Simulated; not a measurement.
# WC: one candidate of a structure search

The task: take a trial cell of WC to zero force and stress.

Method: DFT PBE, scalar-relativistic, plane waves, PAW.

**1. The system as given**

The structure is tetragonal, space group P4/mmm (No. 123). Conventional cell: a = 3.868 Å, b = 3.868 Å, c = 14.000 Å, α = 90.00°, β = 90.00°, γ = 90.00°. W (site symmetry 4/mmm) is surrounded by 4 C at 2.73 Å. C (site symmetry 4/mmm) has 4 W at 2.73 Å as nearest neighbours.

Structure file:

```
CELL_PARAMETERS angstrom
3.86772 0.00000 0.00000
0.00000 3.86772 0.00000
0.00000 0.00000 14.00000
ATOMIC_POSITIONS crystal
W 0.00000 0.00000 0.50000
C 0.50000 0.50000 0.50000
```

Recipe of the guess: random sheet by layer group and Wyckoff sites. Lengths come from tabulated atomic sizes and are only a guess.

It is a sheet, periodic along a and b, with vacuum along c; volumes and pressures of the box carry no meaning, and space groups named for it are those of the box.

**2. Probe: one point on a coarse mesh**

input.yaml

```yaml
crystal:
  lattice:
    - [3.867715, 0.0, 0.0]
    - [0.0, 3.867715, 0.0]
    - [0.0, 0.0, 14.0]
  atoms:
    - { symbol: W, position: [0.0, 0.0, 0.5] }
    - { symbol: C, position: [0.5, 0.5, 0.5] }
  periodic: [true, true, false]
basis:
  ecutwfc: 420
kpoints:
  mp_grid: { grid: [4, 4, 1] }
hamiltonian:
  xc: pbe
scf:
  occupations: { method: gaussian, width: 0.1 }
  lower_state_search: "off"
output:
  forces: true
  stress: true
  eigenvalues: true
```

Command:

```bash
$ dft run input.yaml --threads 1 --pin off --max-ram 2048MiB --backend cpu --events-out ev --progress --plain --runs-dir out
```

Log, shortened:

```text
[...]
SCF converged after 9 iterations
Free energy (F): -10625.625304 eV
[...]
E sigma→0 (E₀):  -10625.588022 eV
Entropy (-TS):   -0.074563 eV (-37.282 meV/atom)
Fermi energy:    -5.448879 eV
[...]
--- Forces (eV/Å), atoms counted from 1 ---
  atom   1  W      0.00000000     0.00000000     0.00000000
  atom   2  C      0.00000000     0.00000000     0.00000000
[...]
--- 2D stress c σ (N/m, compression-positive) ---
      -18.244420       0.000000       0.000000
        0.000000     -18.244420       0.000000
        0.000000       0.000000       0.000000
  P = ½ c Tr σ = -18.2444 N/m
--- Band table (eV; the first three rows and the last of 6) ---
  k-point 0: bands = ["-80.4430", "-44.5886", "-44.5886", "-44.3864", "-14.6859", "-6.6080", "-5.9884", "-5.7516", "-5.4007", "-5.4007", "-5.1933", "-5.1103", "-5.1103"]
[...]
```

Run time: 3 s. Hardware: 1 thread of Arm Neoverse V1, shared host; peak memory 0.42 GiB.

Read-out: largest force 0.00 eV/Å, gap on this mesh none (metal). A guess like this is first relaxed loosely on the coarse mesh.

**3. A loose first relaxation**

input.yaml, as its differences from that of step 2:

```diff
@@ -22 +22,6 @@
   eigenvalues: true
+relax:
+  adjacent_minimum: "off"
+  f_tol: 0.04
+  max_steps: 70
+  cell: { stress_2d_tol: 0.16 }
```

Command:

```bash
$ dft run input.yaml --threads 1 --pin off --max-ram 2048MiB --backend cpu --events-out ev --progress --plain --runs-dir out
```

Log:

```text
Warning: crystal.periodic: the lattice vector that does not repeat stood 0.000° off the slab's normal, 14.000 Å along it as the deck builds it. The run solves the slab on a vector along the normal, 23.800 Å long, with every atom where it was (on the deck's vector they left 14.00 Å outside them, and the widest stretch free of ions among them is 0.00 Å). A fractional position that the run reports is one of the run's cell, which starts as this one, and not of the deck's: it goes into a deck with that cell's vectors. The slab on that cell runs as it stands in a deck that lists each atom with its symbol and moment, types crystal.periodic and leaves out crystal.checkpoint, crystal.saddle_side, crystal.structure_sha256, crystal.space_group, crystal.setting, crystal.reduce_to_primitive, crystal.supercell, crystal.defects and each atom's wyckoff. Where those keys changed the vectors of the plane, lay the indices of each lattice_plane and lattice_line anew on these rows. Along the normal they count this vector already. An outside_sphere can name other atoms there (type this run's as sites). In the order of the run's atom list the slab is: crystal.lattice: [[3.867715, 0.0, 0.0], [0.0, 3.867715, 0.0], [0.0, 0.0, 23.8]]; position: [0.0, 0.0, 0.2941176470588235]; position: [0.5, 0.5, 0.2941176470588235];
Warning: RAYON_NUM_THREADS=1 ignored (pool sized by the plan → 1); use --threads N
crystal.periodic: the lattice vector that does not repeat stood 0.000° off the slab's normal, 14.000 Å along it as the deck builds it. The run solves the slab on a vector along the normal, 23.800 Å long, with every atom where it was (on the deck's vector they left 14.00 Å outside them, and the widest stretch free of ions among them is 0.00 Å). A fractional position that the run reports is one of the run's cell, which starts as this one, and not of the deck's: it goes into a deck with that cell's vectors. The slab on that cell runs as it stands in a deck that lists each atom with its symbol and moment, types crystal.periodic and leaves out crystal.checkpoint, crystal.saddle_side, crystal.structure_sha256, crystal.space_group, crystal.setting, crystal.reduce_to_primitive, crystal.supercell, crystal.defects and each atom's wyckoff. Where those keys changed the vectors of the plane, lay the indices of each lattice_plane and lattice_line anew on these rows. Along the normal they count this vector already. An outside_sphere can name other atoms there (type this run's as sites). In the order of the run's atom list the slab is: crystal.lattice: [[3.867715, 0.0, 0.0], [0.0, 3.867715, 0.0], [0.0, 0.0, 23.8]]; position: [0.0, 0.0, 0.2941176470588235]; position: [0.5, 0.5, 0.2941176470588235];
Engine: dft, aarch64-unknown-linux-gnu
Pseudopotentials: kind: paw
Pseudopotential: W, paw, valence charge 14, recommended cutoff 420 eV (normal), W.paw
Pseudopotential: C, paw, valence charge 4, recommended cutoff 420 eV (normal), C.paw
Functional definition: PBE
  parameter kappa = 0.804
  parameter beta = 0.06672455060314922
  exchange = pbe_x(kappa = kappa, mu = beta*pi^2/3)
  correlation = pbe_c(beta = beta)
Crystal: 2 atoms, lattice volume = 356.029 Å³
Basis set: ecut = 420 eV, 7039 PW (Γ), exchange–correlation on 54×54×320 points (8 copies of the dense FFT grid, shifted against one another)
Bands: 13, of which v1, the nominal top of the filled ones, is band 9 counted from 1 (8 counted from 0)
Symmetry: 16 space group operations
Space group: P4/mmm (ITA 123), of the structure as read, at distance tolerance 7.1e-5 Å
k-points: 6 of 16
Non-local potential: W, projectors of the file, l = 0: 3, l = 1: 2, l = 2: 2, l = 3: 1
Non-local potential: C, projectors of the file, l = 0: 2, l = 1: 2, l = 2: 1
PAW form: soft (Blöchl's): semilocal exchange-correlation on the pseudo side does not see the compensation charge
PAW one-centre angular grid: W, 590 points (default); XC on 64 Gauss nodes
PAW one-centre angular grid: C, 110 points (default); XC on 64 Gauss nodes
Initial density: superposition of atomic densities (neutral atoms: chi_scale 0, normalization atom), corrected by the library's trained network
Initial wavefunctions: pseudopotential atomic-orbital guess
Functional: x = pbe(κ = 0.804, μ = 0.2195149727645171), c = pbe(β = 0.06672455060314922)
SCF iter   1: F=—  HF=-10625.624926 eV  |F-HF|=—  |Δ(HF+E_count)|=         —  Δρ=7.15e-3  dr2=1.68e-1  ethr=1.77e-3  ⟨swp⟩=7.8  Hψ=549  notcnv=0
preconditioner: auto → LDOS  [metal: Δε(μ)=0.060 eV  Ē_g=3.996 eV  σ=0.100 eV  W_gap=0.32  n_scr=24 (ndim 8)  ℏωp=6.2 eV  f_vac=0.783  D(μ)=13.65/eV (n_scr^D=114)  β→1.0]
SCF iter   2: F=—  HF=-10625.688573 eV  |F-HF|=—  |Δ(HF+E_count)|=   6.36e-2  Δρ=1.19e-2  dr2=4.29e-1  ethr=9.31e-4  ⟨swp⟩=3.3  Hψ=203  notcnv=0  recentre
SCF iter   3: F=—  HF=-10625.623699 eV  |F-HF|=—  |Δ(HF+E_count)|=   6.49e-2  Δρ=1.79e-3  dr2=5.59e-3  ethr=9.31e-4  ⟨swp⟩=3.3  Hψ=142  notcnv=0
SCF iter   4: F=—  HF=-10625.625394 eV  |F-HF|=—  |Δ(HF+E_count)|=   1.69e-3  Δρ=5.24e-4  dr2=1.15e-3  ethr=3.10e-5  ⟨swp⟩=2.8  Hψ=139  notcnv=0
SCF iter   5: F=—  HF=-10625.625413 eV  |F-HF|=—  |Δ(HF+E_count)|=   1.88e-5  Δρ=1.09e-4  dr2=2.87e-5  ethr=6.39e-6  ⟨swp⟩=1.8  Hψ=99  notcnv=0
SCF iter   6: F=—  HF=-10625.625303 eV  |F-HF|=—  |Δ(HF+E_count)|=   1.10e-4  Δρ=6.08e-5  dr2=1.66e-5  ethr=1.59e-7  ⟨swp⟩=3.3  Hψ=166  notcnv=0
SCF iter   7: F=—  HF=-10625.625304 eV  |F-HF|=—  |Δ(HF+E_count)|=   6.34e-7  Δρ=3.26e-5  dr2=3.44e-6  ethr=9.24e-8  ⟨swp⟩=1.8  Hψ=96  notcnv=0
SCF iter   8: F=—  HF=-10625.625304 eV  |F-HF|=—  |Δ(HF+E_count)|=   3.09e-8  Δρ=1.04e-5  dr2=4.05e-7  ethr=1.91e-8  ⟨swp⟩=2.0  Hψ=107  notcnv=0
iter 9 did not close the SCF: its close was put off until two iterations running show no level that it waits for move by more than its bar (scf_convergence_deferred on its scf_iter line)
SCF iter   9: F=-10625.625304 eV  HF=-10625.625304 eV  |F-HF|=1.10e-8  |Δ(HF+E_count)|=   2.04e-8  Δρ=2.15e-6  dr2=3.09e-8  ethr=5.56e-10  ⟨swp⟩=9.5  Hψ=429  notcnv=0
iter 10 did not close the SCF: its close was put off until two iterations running show no level that it waits for move by more than its bar (scf_convergence_deferred on its scf_iter line)
SCF iter  10: F=-10625.625304 eV  HF=-10625.625304 eV  |F-HF|=6.33e-10  |Δ(HF+E_count)|=   1.89e-9  Δρ=4.26e-7  dr2=1.34e-9  ethr=1.72e-10  ⟨swp⟩=2.8  Hψ=264  notcnv=0
SCF iter  11: F=-10625.625304 eV  HF=-10625.625304 eV  |F-HF|=1.07e-10  |Δ(HF+E_count)|=   1.47e-9  Δρ=5.83e-8  dr2=1.50e-11  ethr=7.43e-12  ⟨swp⟩=2.2  Hψ=226  notcnv=0
SCF 1 converged in 11 iterations: F = -10625.625304 eV  dr2 = 1.50e-11
relax step   1: F+E_penalty+E_count = -10625.62530358 eV  Δ(F+E_penalty+E_count) = +0.000e0 eV  max|allowed force component| = 7.100e-30 eV/Å  Δτ_max = 0.0000 Å  P = -18.244 N/m  Ω = 356.029 Å³  fix = [c, alpha, beta]  reactions: c +0.000 N/m  (11 SCF iters, dr2 threshold 1.00e-7 eV, accepted)
Crystal: 2 atoms, lattice volume = 322.163 Å³
Basis set: ecut = 420 eV, 6335 PW (Γ), exchange–correlation on 54×54×320 points (8 copies of the dense FFT grid, shifted against one another)
Initial density: handed on by an earlier stage of this run
Initial wavefunctions: those handed on with the density
SCF iter   1: F=—  HF=-10627.441044 eV  |F-HF|=—  |Δ(HF+E_count)|=         —  Δρ=1.08e-2  dr2=8.03e-1  ethr=3.10e-3  ⟨swp⟩=8.5  Hψ=568  notcnv=0
preconditioner: auto → LDOS  [metal: Δε(μ)=0.017 eV  Ē_g=4.541 eV  σ=0.100 eV  W_gap=0.10  n_scr=12 (ndim 8)  ℏωp=6.5 eV  f_vac=0.784  D(μ)=12.45/eV (n_scr^D=116)  β→1.0]
SCF iter   2: F=—  HF=-10627.403718 eV  |F-HF|=—  |Δ(HF+E_count)|=   3.73e-2  Δρ=1.07e-2  dr2=5.40e-1  ethr=3.10e-3  ⟨swp⟩=2.2  Hψ=162  notcnv=0
SCF iter   3: F=—  HF=-10627.365295 eV  |F-HF|=—  |Δ(HF+E_count)|=   3.84e-2  Δρ=4.18e-3  dr2=8.73e-2  ethr=3.00e-3  ⟨swp⟩=1.3  Hψ=80  notcnv=0
SCF iter   4: F=—  HF=-10627.361081 eV  |F-HF|=—  |Δ(HF+E_count)|=   4.21e-3  Δρ=2.09e-3  dr2=2.73e-2  ethr=4.85e-4  ⟨swp⟩=2.0  Hψ=122  notcnv=0
SCF iter   5: F=—  HF=-10627.359907 eV  |F-HF|=—  |Δ(HF+E_count)|=   1.17e-3  Δρ=5.20e-4  dr2=1.46e-3  ethr=1.52e-4  ⟨swp⟩=1.0  Hψ=78  notcnv=0
SCF iter   6: F=—  HF=-10627.360102 eV  |F-HF|=—  |Δ(HF+E_count)|=   1.95e-4  Δρ=2.51e-4  dr2=3.08e-4  ethr=8.10e-6  ⟨swp⟩=2.2  Hψ=124  notcnv=0
SCF iter   7: F=—  HF=-10627.360101 eV  |F-HF|=—  |Δ(HF+E_count)|=   1.57e-6  Δρ=6.38e-5  dr2=1.48e-5  ethr=1.71e-6  ⟨swp⟩=2.3  Hψ=101  notcnv=0
SCF iter   8: F=—  HF=-10627.359988 eV  |F-HF|=—  |Δ(HF+E_count)|=   1.13e-4  Δρ=4.30e-5  dr2=6.83e-6  ethr=8.24e-8  ⟨swp⟩=2.2  Hψ=117  notcnv=0
SCF iter   9: F=—  HF=-10627.359988 eV  |F-HF|=—  |Δ(HF+E_count)|=   1.61e-7  Δρ=3.63e-5  dr2=5.99e-6  ethr=3.80e-8  ⟨swp⟩=1.3  Hψ=85  notcnv=0
SCF iter  10: F=—  HF=-10627.359988 eV  |F-HF|=—  |Δ(HF+E_count)|=   1.67e-7  Δρ=1.57e-5  dr2=1.16e-6  ethr=3.33e-8  ⟨swp⟩=1.2  Hψ=80  notcnv=0
SCF iter  11: F=-10627.359988 eV  HF=-10627.359988 eV  |F-HF|=6.10e-8  |Δ(HF+E_count)|=   4.43e-8  Δρ=4.08e-6  dr2=8.59e-8  ethr=1.11e-9  ⟨swp⟩=5.8  Hψ=402  notcnv=0
SCF 2 converged in 11 iterations: F = -10627.359988 eV  dr2 = 8.59e-8
relax step   2: F+E_penalty+E_count = -10627.35998777 eV  Δ(F+E_penalty+E_count) = -1.735e0 eV  max|allowed force component| = 5.981e-24 eV/Å  Δτ_max = 0.0000 Å  P = -20.689 N/m  Ω = 322.163 Å³  energy of the carried Pulay correction = +3.468e-3 eV  fix = [c, alpha, beta]  reactions: c +0.000 N/m  (11 SCF iters, dr2 threshold 2.00e-7 eV, accepted)
Crystal: 2 atoms, lattice volume = 289.988 Å³
Basis set: ecut = 420 eV, 5643 PW (Γ), exchange–correlation on 54×54×320 points (8 copies of the dense FFT grid, shifted against one another)
SCF iter   1: F=—  HF=-10629.262482 eV  |F-HF|=—  |Δ(HF+E_count)|=         —  Δρ=1.10e-2  dr2=7.01e-1  ethr=3.10e-3  ⟨swp⟩=9.7  Hψ=585  notcnv=0
preconditioner: auto → LDOS  [metal: Δε(μ)=0.015 eV  Ē_g=5.133 eV  σ=0.100 eV  W_gap=0.08  n_scr=12 (ndim 8)  ℏωp=6.9 eV  f_vac=0.784  D(μ)=12.63/eV (n_scr^D=124)  β→1.0]
SCF iter   2: F=—  HF=-10629.200929 eV  |F-HF|=—  |Δ(HF+E_count)|=   6.16e-2  Δρ=7.44e-3  dr2=1.40e-1  ethr=3.10e-3  ⟨swp⟩=1.5  Hψ=142  notcnv=0
SCF iter   3: F=—  HF=-10629.180439 eV  |F-HF|=—  |Δ(HF+E_count)|=   2.05e-2  Δρ=2.02e-3  dr2=7.23e-3  ethr=7.79e-4  ⟨swp⟩=2.3  Hψ=110  notcnv=0
SCF iter   4: F=—  HF=-10629.183844 eV  |F-HF|=—  |Δ(HF+E_count)|=   3.40e-3  Δρ=5.84e-4  dr2=9.14e-4  ethr=4.02e-5  ⟨swp⟩=2.5  Hψ=135  notcnv=0
SCF iter   5: F=—  HF=-10629.184572 eV  |F-HF|=—  |Δ(HF+E_count)|=   7.28e-4  Δρ=2.18e-4  dr2=1.08e-4  ethr=5.08e-6  ⟨swp⟩=2.3  Hψ=123  notcnv=0
SCF iter   6: F=—  HF=-10629.184496 eV  |F-HF|=—  |Δ(HF+E_count)|=   7.63e-5  Δρ=8.52e-5  dr2=4.13e-5  ethr=6.01e-7  ⟨swp⟩=2.7  Hψ=127  notcnv=0
SCF iter   7: F=—  HF=-10629.184495 eV  |F-HF|=—  |Δ(HF+E_count)|=   1.27e-6  Δρ=3.13e-5  dr2=3.42e-6  ethr=2.29e-7  ⟨swp⟩=1.5  Hψ=84  notcnv=0
SCF iter   8: F=—  HF=-10629.184494 eV  |F-HF|=—  |Δ(HF+E_count)|=   7.60e-8  Δρ=1.89e-5  dr2=1.59e-6  ethr=1.90e-8  ⟨swp⟩=2.3  Hψ=126  notcnv=0
SCF iter   9: F=—  HF=-10629.184494 eV  |F-HF|=—  |Δ(HF+E_count)|=   4.66e-8  Δρ=7.45e-6  dr2=3.01e-7  ethr=8.81e-9  ⟨swp⟩=1.8  Hψ=89  notcnv=0
SCF iter  10: F=-10629.184494 eV  HF=-10629.184494 eV  |F-HF|=5.57e-8  |Δ(HF+E_count)|=   5.41e-9  Δρ=3.74e-6  dr2=6.97e-8  ethr=1.11e-9  ⟨swp⟩=7.3  Hψ=384  notcnv=0
SCF 3 converged in 10 iterations: F = -10629.184494 eV  dr2 = 6.97e-8
relax step   3: F+E_penalty+E_count = -10629.18449435 eV  Δ(F+E_penalty+E_count) = -1.825e0 eV  max|allowed force component| = 6.243e-24 eV/Å  Δτ_max = 0.0000 Å  P = -22.235 N/m  Ω = 289.988 Å³  energy of the carried Pulay correction = +7.101e-3 eV  fix = [c, alpha, beta]  reactions: c +0.000 N/m  (10 SCF iters, dr2 threshold 2.00e-7 eV, accepted)
[... 13 lines left out ...]
relax step   4: F+E_penalty+E_count = -10630.94935762 eV  Δ(F+E_penalty+E_count) = -1.765e0 eV  max|allowed force component| = 6.335e-24 eV/Å  Δτ_max = 0.0000 Å  P = -21.194 N/m  Ω = 259.506 Å³  energy of the carried Pulay correction = +1.090e-2 eV  fix = [c, alpha, beta]  reactions: c +0.000 N/m  (9 SCF iters, dr2 threshold 2.00e-7 eV, accepted)
[... 15 lines left out ...]
relax step   5: F+E_penalty+E_count = -10632.37379859 eV  Δ(F+E_penalty+E_count) = -1.424e0 eV  max|allowed force component| = 9.861e-31 eV/Å  Δτ_max = 0.0000 Å  P = -15.400 N/m  Ω = 230.716 Å³  energy of the carried Pulay correction = +1.484e-2 eV  fix = [c, alpha, beta]  reactions: c +0.000 N/m  (11 SCF iters, dr2 threshold 2.00e-7 eV, accepted)
[... 15 lines left out ...]
relax step   6: F+E_penalty+E_count = -10633.03508794 eV  Δ(F+E_penalty+E_count) = -6.613e-1 eV  max|allowed force component| = 3.747e-30 eV/Å  Δτ_max = 0.0000 Å  P = -0.845 N/m  Ω = 203.618 Å³  energy of the carried Pulay correction = +1.892e-2 eV  fix = [c, alpha, beta]  reactions: c +0.000 N/m  (11 SCF iters, dr2 threshold 2.00e-7 eV, accepted)
[... 11 lines left out ...]
relax step   7: F+E_penalty+E_count = -10633.03638742 eV  Δ(F+E_penalty+E_count) = -1.299e-3 eV  max|allowed force component| = 1.972e-31 eV/Å  Δτ_max = 0.0000 Å  P = +0.040 N/m  Ω = 202.553 Å³  energy of the carried Pulay correction = +1.909e-2 eV  fix = [c, alpha, beta]  reactions: c +0.000 N/m  (6 SCF iters, dr2 threshold 2.00e-7 eV, accepted)
Basis set: ecut = 420 eV, 3907 PW (Γ), exchange–correlation on 40×40×320 points (8 copies of the dense FFT grid, shifted against one another)
Initial wavefunctions: pseudopotential atomic-orbital guess (no wavefunctions were taken with the density)
iter 1 solved again at ethr=3.24e-7 eV; its pass at ethr=3.10e-3 eV (dr2=5.83e-5 eV) is discarded
SCF iter   1: F=—  HF=-10633.031876 eV  |F-HF|=—  |Δ(HF+E_count)|=         —  Δρ=2.41e-4  dr2=2.40e-5  ethr=3.24e-7  ⟨swp⟩=6.0  Hψ=1026  notcnv=0
preconditioner: auto → LDOS  [insulator: Δε(μ)=0.124 eV  Ē_g=7.984 eV  σ=0.100 eV  W_gap=0.61  n_scr=12 (ndim 8)  ℏωp=8.3 eV  f_vac=0.790  D(μ)=6.52/eV (n_scr^D=54)  ε∞_Penn≈2.1  β→1.0]
SCF iter   2: F=—  HF=-10633.031891 eV  |F-HF|=—  |Δ(HF+E_count)|=   1.56e-5  Δρ=2.91e-5  dr2=1.09e-6  ethr=1.33e-7  ⟨swp⟩=3.0  Hψ=157  notcnv=0
SCF iter   3: F=—  HF=-10633.031894 eV  |F-HF|=—  |Δ(HF+E_count)|=   2.94e-6  Δρ=1.13e-5  dr2=3.47e-7  ethr=6.04e-9  ⟨swp⟩=3.7  Hψ=158  notcnv=0
SCF iter   4: F=—  HF=-10633.031894 eV  |F-HF|=—  |Δ(HF+E_count)|=   1.91e-8  Δρ=5.84e-6  dr2=8.97e-8  ethr=1.93e-9  ⟨swp⟩=1.5  Hψ=95  notcnv=0
SCF iter   5: F=—  HF=-10633.031894 eV  |F-HF|=—  |Δ(HF+E_count)|=   1.17e-8  Δρ=1.80e-6  dr2=8.40e-9  ethr=4.98e-10  ⟨swp⟩=2.5  Hψ=105  notcnv=0
SCF iter   6: F=—  HF=-10633.031894 eV  |F-HF|=—  |Δ(HF+E_count)|=   9.52e-9  Δρ=4.16e-7  dr2=3.73e-10  ethr=4.67e-11  ⟨swp⟩=3.0  Hψ=139  notcnv=0
SCF iter   7: F=-10633.031894 eV  HF=-10633.031894 eV  |F-HF|=3.07e-10  |Δ(HF+E_count)|=   2.06e-9  Δρ=1.39e-7  dr2=7.62e-11  ethr=1.14e-12  ⟨swp⟩=11.2  Hψ=489  notcnv=0
SCF 8 converged in 7 iterations: F = -10633.031894 eV  dr2 = 7.62e-11
relax step   8: F+E_penalty+E_count = -10633.03189441 eV  Δ(F+E_penalty+E_count) = +4.493e-3 eV  max|allowed force component| = 4.437e-31 eV/Å  Δτ_max = 0.0000 Å  P = -0.013 N/m  Ω = 202.553 Å³  fix = [c, alpha, beta]  reactions: c +0.000 N/m  stress off target by 1.31e-2 N/m on what of the cell is left free  SCF on the basis re-selected at this cell (its energy is not comparable with the rows above)  (7 SCF iters)
basis re-selected at this cell: Δ(F+E_penalty+E_count) = +4.493e-3 eV, ΔP = -0.053 N/m vs the last step (what re-selecting the basis moved, of the pressure what is left beyond the Pulay correction that the steps carried, after the strain that the cell walked since its last selection, with what the two solves' SCF thresholds leave and, on support functions, any second-order correction that the steps lacked; it is no measure of the basis error at this ecutwfc). The dense FFT grid was sized anew with the basis: this SCF ran on 20×20×160 points, the steps before it on 27×27×160, so part of this shift can come from that change (see relax.cell in the input reference). This SCF's stress stands 1.31e-2 N/m from its target on what of the cell is left free (relax.cell.stress_2d_tol is 1.60e-1 N/m) and its largest allowed force component is 4.44e-31 eV/Å (relax.f_tol is 4.00e-2 eV/Å): within both
SCF converged after 7 iterations
Free energy (F): -10633.031894 eV
Harris-Foulkes:  -10633.031894 eV  (|F-HF|=3.07e-10)
Internal energy: -10632.999202 eV  (E = F + TS)
E sigma→0 (E₀):  -10633.015548 eV
Entropy (-TS):   -0.032693 eV (-16.346 meV/atom)
Fermi energy:    -5.140865 eV
--- Per-component energies (eV) ---
  E_band       = -519.491285
  E_kinetic    = 536.017742
  E_local      = -19308.688356  (includes V_loc(G=0)·N_el)
  E_nonlocal   = 27.930763
  E_hartree    = 9325.676868
  E_xc         = -312.416362
  E_vxc        = -294.745504  (∫ρ·V_xc dr)
  E_paw        = -8661.436246  (= ΣΔE_a)
  E_vpaw       = -131.358786  (= ΣTr[D̂ρ^β])
  E_aug_tail   = -0.000046  (compensation charges beyond the density's cutoff)
  E_ewald      = 7759.916436
  E_smearing   = -0.032693  (= −TS)
  E_closure    = -0.000000  (closes the sum)
  Σ components = -10633.031894   (vs F -10633.031894, Δ=0.00e0)
--- Forces (eV/Å), atoms counted from 1 ---
  atom   1  W      0.00000000    -0.00000000     0.00000000
  atom   2  C      0.00000000     0.00000000     0.00000000
  max |Σ_I F_I| component: 6.90e-31 eV/Å
--- 2D stress c σ (N/m, compression-positive) ---
       -0.013145       0.000000       0.000000
        0.000000      -0.013145       0.000000
        0.000000       0.000000       0.000000
  P = ½ c Tr σ = -0.0131 N/m
--- Band table (eV; the first three rows and the last of 6) ---
  k-point 0: bands = ["-79.2791", "-43.4409", "-43.4230", "-43.4230", "-18.3341", "-8.8953", "-7.8914", "-6.3181", "-5.0654", "-5.0654", "-3.5791", "-3.5791", "-3.5285"]
  k-point 1: bands = ["-79.2646", "-43.7178", "-43.4134", "-43.3838", "-16.9821", "-10.0340", "-8.9176", "-8.8518", "-5.7412", "-4.3845", "-3.3318", "-2.5714", "0.0689"]
  k-point 2: bands = ["-79.2502", "-43.9998", "-43.3857", "-43.3443", "-14.4918", "-12.8563", "-10.5268", "-9.6369", "-4.9586", "-3.0652", "-1.3329", "-0.3555", "0.2469"]
  k-point 5: bands = ["-79.2210", "-43.9099", "-43.9099", "-43.3361", "-17.0865", "-7.4540", "-7.4540", "-6.4473", "-6.4473", "-5.4713", "-4.0381", "-0.5734", "2.6841"]
--- Relaxed structure (7 steps of the walk, 7 accepted, 1 SCFs on fresh bases) ---
  F+E_penalty+E_count = -10633.03189441 eV   max|allowed force component| = 4.437e-31 eV/Å   (the final SCF, on the basis selected at the relaxed cell)
  cell:  # Å, volume = 202.5527 Å³
    - [2.9172963921456785, 5.097314071075322e-33, 0.0]
    - [5.097314071075322e-33, 2.9172963921456785, 0.0]
    - [0.0, 0.0, 23.8]
  atoms:
    - { symbol: W, position: [-7.420038071412256e-42, -1.0388053299977159e-41, 0.2941176470588235] }
    - { symbol: C, position: [0.5, 0.5, 0.2941176470588235] }
```

Wall time 26 s (1 thread of Arm Neoverse V1, shared host); peak memory 0.43 GiB.

Step by step:

```tsv
step	energy from step 1 (eV/cell)	largest force component (eV/Å)	area (Å²)
1	0.0000	0.0000	14.959
2	-1.7347	0.0000	13.536
3	-3.5592	0.0000	12.184
4	-5.3241	0.0000	10.904
5	-6.7485	0.0000	9.694
6	-7.4098	0.0000	8.555
7	-7.4111	0.0000	8.511
8	-7.4066	0.0000	8.511
```

Step 1 is the start. The plane-wave basis is chosen anew at step 8, where the geometry repeats and the energy can jump. The program itself set the box along c to 23.8 Å, to cut off the images.

```tsv
	before	after
a (Å)	3.868	2.917
b (Å)	3.868	2.917
γ (°)	90.0	90.0
area (Å²/atom)	7.48	4.26
thickness between outermost nuclei (Å)	0.00	0.00
shortest distance (Å)	2.735	2.063
layer group	p4/mmm (No. 61)	p4/mmm (No. 61)
```

(Continued in part 2 of 2.)
